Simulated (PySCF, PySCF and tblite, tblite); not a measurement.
# C₇H₁₀O: telling isomers apart by computed NMR, part 4 of 4

PySCF and tblite. Atoms count from 0.

## 13. The test of assignment

The job: settings as JSON, then the geometry in Å.

```
{"job": {"study": "set", "relation": "E/Z isomers", "members": [{"smiles": "[CH2:1]=[C:2]=[CH:3]/[CH:4]=[C:5](/[CH3:6])[O:7][CH3:8]"}, {"smiles": "[CH2:1]=[C:2]=[CH:3]/[CH:4]=[C:5](\\[CH3:6])[O:7][CH3:8]"}], "charge": 0, "search": {"seed": 3793, "n_embed": 90, "ff_keep": 18, "window": 2.5, "nmax": 6, "temps": [250, 298.15, 350], "t_ref": 298.15, "order": 0.002}, "level": {"nmr": {"xc": "PBE0", "basis": "pcSseg-1", "solvent": "water"}}, "dp4": {"C": [2.5, 10], "H": [0.12, 10]}, "second_levels": [{"nmr": {"xc": "OLYP", "basis": "pcSseg-1", "solvent": "acetonitrile"}, "wide": true, "alter": {"geometry": "GFN1-xTB"}, "change": "OLYP/pcSseg-1; solvent acetonitrile; GFN1-xTB geometries"}], "kind": "set"}, "charge": 0, "multiplicity": 1}
C      4.141954     0.033852     0.309872
C      2.877469     0.264068     0.162718
C      1.600440     0.492521     0.014106
C      0.575470    -0.521795     0.126045
C     -0.734696    -0.281217    -0.041334
C     -1.764751    -1.362070     0.086258
O     -1.129198     0.997557    -0.347633
C     -2.497161     1.288079    -0.460003
H      4.628749     0.106618     1.271104
H      4.775330    -0.235331    -0.522370
H      1.255001     1.493907    -0.206834
H      0.897963    -1.525076     0.355856
H     -1.277204    -2.300552     0.330611
H     -2.482846    -1.130109     0.873031
H     -2.314285    -1.490696    -0.846700
H     -2.979099     0.708990    -1.254011
H     -2.550738     2.346434    -0.713246
H     -3.031158     1.121137     0.481294
```

Log:

```text
isomer  G rel   conformers  SMILES
A     0.935      2   C=C=C/C=C(/C)OC
B     0.000      2   C=C=C/C=C(\C)OC

signals of isomer A at the second level: probabilities [0.99989, 0.00011]
```

Hardware: 1 thread of Arm Neoverse V2, shared host.

The 2 candidates (E/Z isomers), with energies and dipoles from their ensembles above, at 298 K; shieldings at PBE0/pcSseg-1 in water:

| isomer | SMILES | conformers | ΔE | ΔG | μ rms (D) |
| --- | --- | --- | --- | --- | --- |
| A | C=C=C/C=C(/C)OC | 2 | 1.17 | 0.94 | 3.76 |
| B | C=C=C/C=C(\C)OC | 2 | 0.00 | 0.00 | 0.93 |

Energies in kcal/mol.

The signals of isomer A, computed at a second level (OLYP/pcSseg-1 in acetonitrile on GFN1-xTB geometries), stand in for a spectrum. The test takes 7 C values, 6 H values (hydrogens on carbon alone). Each candidate's shieldings are matched to them by assigned atoms (like hydrogens of one group may swap) by a straight-line fit, or by a shift alone where signals are few or close (slope 1; a small slope inflates the errors), and the errors are weighed by Student-t tails (C: width 2.5 ppm, H: width 0.12 ppm).

| candidate | C slope | C mean error | C largest | H slope | H mean error | H largest | P(C) | P(H) | P(all) |
| --- | --- | --- | --- | --- | --- | --- | --- | --- | --- |
| A | 1.05 | 1.5 | 2.8 | 1.01 | 0.06 | 0.15 | 87.8 | 99.9 | 100.0 |
| B | 1.05 | 2.0 | 3.6 | 1.00 | 0.16 | 0.26 | 12.2 | 0.1 | 0.0 |

Errors in ppm, probabilities in per cent.

## 14. Outcome

What follows sums up all 4 parts.

| quantity | value |
| --- | --- |
| conformers, isomer A | 2; the first in weight is no. 1 (C1), 98 % at 298 K |
| root-mean-square dipole, isomer A | 3.76 D |
| averaged ¹³C shifts, isomer A (PBE0/pcSseg-1 in water) | 224.0, 165.5, 102.0, 93.0, 80.3, 56.6, 20.2 ppm |
| averaged ¹H shifts, isomer A (PBE0/pcSseg-1 in water) | 6.51, 5.28, 5.01, 4.04, 2.24 ppm |
| conformers, isomer B | 2; the first in weight is no. 1 (Cs), 98 % at 298 K |
| root-mean-square dipole, isomer B | 0.93 D |
| averaged ¹³C shifts, isomer B (PBE0/pcSseg-1 in water) | 224.2, 166.1, 96.5, 95.6, 80.7, 57.0, 21.0 ppm |
| averaged ¹H shifts, isomer B (PBE0/pcSseg-1 in water) | 6.23, 5.35, 4.93, 3.84, 2.12 ppm |
| lowest in free energy | isomer B |
| signals of A (OLYP/pcSseg-1 in acetonitrile on GFN1-xTB geometries) | best fit A, 100 % |

**Reading.** At 298 K conformer 1 holds 98 % of the ensemble for isomer A (99 % at 250 K, 97 % at 350 K). At 298 K conformer 1 holds 98 % of the ensemble for isomer B (99 % at 250 K, 96 % at 350 K). Between PBE0/pcSseg-1 in water and OLYP/pcSseg-1 in acetonitrile, O6 of isomer A changes most, by 21.5 ppm of raw shielding (the geometries differ too); the energies behind both averages, dispersion terms included where typed, rank the same conformer first. The test names the right isomer, A, with 100 %. The stand-in spectrum is computed, so it shares conformers and some errors with the candidates; a measured one would test harder.
